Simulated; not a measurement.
This script for a rigid scan of one bond length of AlH5OSi2, SMILES [SiH3][Al]1[O][SiH2]1 with the program's Python interface holds a mistake.

`alh5osi2.xyz`
```text
9

Si   -0.58980    1.55280   -1.20740
Al    0.30650   -0.45000   -0.52130
O     1.63120   -1.39320    0.27720
Si    0.47510   -1.69430    1.42450
H    -1.76870    1.32330   -2.13600
H    -1.11060    2.35840   -0.04390
H     0.40310    2.39340   -1.92460
H     0.01880   -3.09570    1.36230
H     0.72280   -1.04110    2.75200
```

The script, `scan_alh5osi2.py`:
```python
# -*- coding: utf-8 -*-
import dft as az
import matplotlib.pyplot as plt
import numpy as np

params = {
    "basis_set": "6-31G*",
    "functional": "pbe0",
    "dispersion": "d4",
}


def main():
    geometry = az.Crystal.molecule_from_extxyz("alh5osi2.xyz")

    symbols = [site.symbol for site in geometry.cartesian_sites]
    start = np.array([site.position_ang for site in geometry.cartesian_sites])
    axis = (start[7] - start[3]) / np.linalg.norm(start[7] - start[3])
    moving = [7]
    lengths, energies = [1.298, 1.357, 1.416, 1.475, 1.534, 1.593, 1.652, 1.741], []
    for length in lengths:
        xyz = start.copy()
        xyz[moving] += (length - np.linalg.norm(start[7] - start[3])) * axis
        point = az.Crystal.molecule()
        for symbol, place in zip(symbols, xyz):
            point = point.atom(symbol, place.tolist())
        model = (
            point.calculation()
            .basis(gaussian=params["basis_set"])
            .functional(params["functional"], dispersion=params["dispersion"])
        )
        rep = model.run(threads=1, backend="cpu").report
        energies.append(rep["free_energy"])
        print(f"r = {length:6.3f} A  E = {energies[-1]:.5f} eV  <S^2> = {abs(rep['mean_field']['state']['spin_squared']):.3f}")

    fit = np.polynomial.Polynomial.fit(lengths, np.array(energies) - min(energies), 4).convert()
    roots = [r.real for r in fit.deriv().roots() if abs(r.imag) < 1e-9 and fit.deriv(2)(r.real) > 0]
    r_e = min(roots, key=lambda r: abs(r - lengths[int(np.argmin(energies))]))
    print(f"minimum of the fit at {r_e:.4f} A, force constant {fit.deriv(2)(r_e):.2f} eV/A^2")
    plt.figure(figsize=(4.5, 3))
    plt.plot(lengths, np.array(energies) - min(energies), "o-")
    plt.xlabel("bond length (A)")
    plt.ylabel("E - E(min) (eV)")
    plt.tight_layout()
    plt.savefig("scan.png", dpi=100)


if __name__ == "__main__":
    main()
```

Running `python scan_alh5osi2.py` prints:
```text
Traceback (most recent call last):
  File "scan_alh5osi2.py", line 49, in <module>
    main()
    ~~~~^^
  File "scan_alh5osi2.py", line 33, in main
    energies.append(rep["free_energy"])
                    ~~~^^^^^^^^^^^^^^^
KeyError: 'free_energy'
```

Why does it end like this?

The fault: the report has no such key (the free energy stands under free_energy_ev). The change:

```diff
--- before
+++ after
@@ -32,3 +32,3 @@
         rep = model.run(threads=1, backend="cpu").report
-        energies.append(rep["free_energy"])
+        energies.append(rep["free_energy_ev"])
         print(f"r = {length:6.3f} A  E = {energies[-1]:.5f} eV  <S^2> = {abs(rep['mean_field']['state']['spin_squared']):.3f}")
```

With that change:

```console
$ python scan_alh5osi2.py
r =  1.298 A  E = -24466.50796 eV  <S^2> = 0.000
r =  1.357 A  E = -24466.76127 eV  <S^2> = 0.000
r =  1.416 A  E = -24466.90227 eV  <S^2> = 0.000
r =  1.475 A  E = -24466.95615 eV  <S^2> = 0.000
r =  1.534 A  E = -24466.94293 eV  <S^2> = 0.000
r =  1.593 A  E = -24466.87870 eV  <S^2> = 0.000
r =  1.652 A  E = -24466.77657 eV  <S^2> = 0.000
r =  1.741 A  E = -24466.57464 eV  <S^2> = 0.000
minimum of the fit at 1.4905 A, force constant 17.95 eV/A^2
```

Reading the output:
- Total energies depend on the basis set; only differences at equal settings carry meaning.
- The rest of the molecule is held rigid at a force-field or estimated start geometry, and the basis set is modest; single-reference methods fail as a bond breaks.
- The orbitals are restricted, so S² is zero by construction.
- Run time: 26 s on 1 thread of Arm Neoverse V2, with other jobs on the host, peak memory 0.26 GiB.
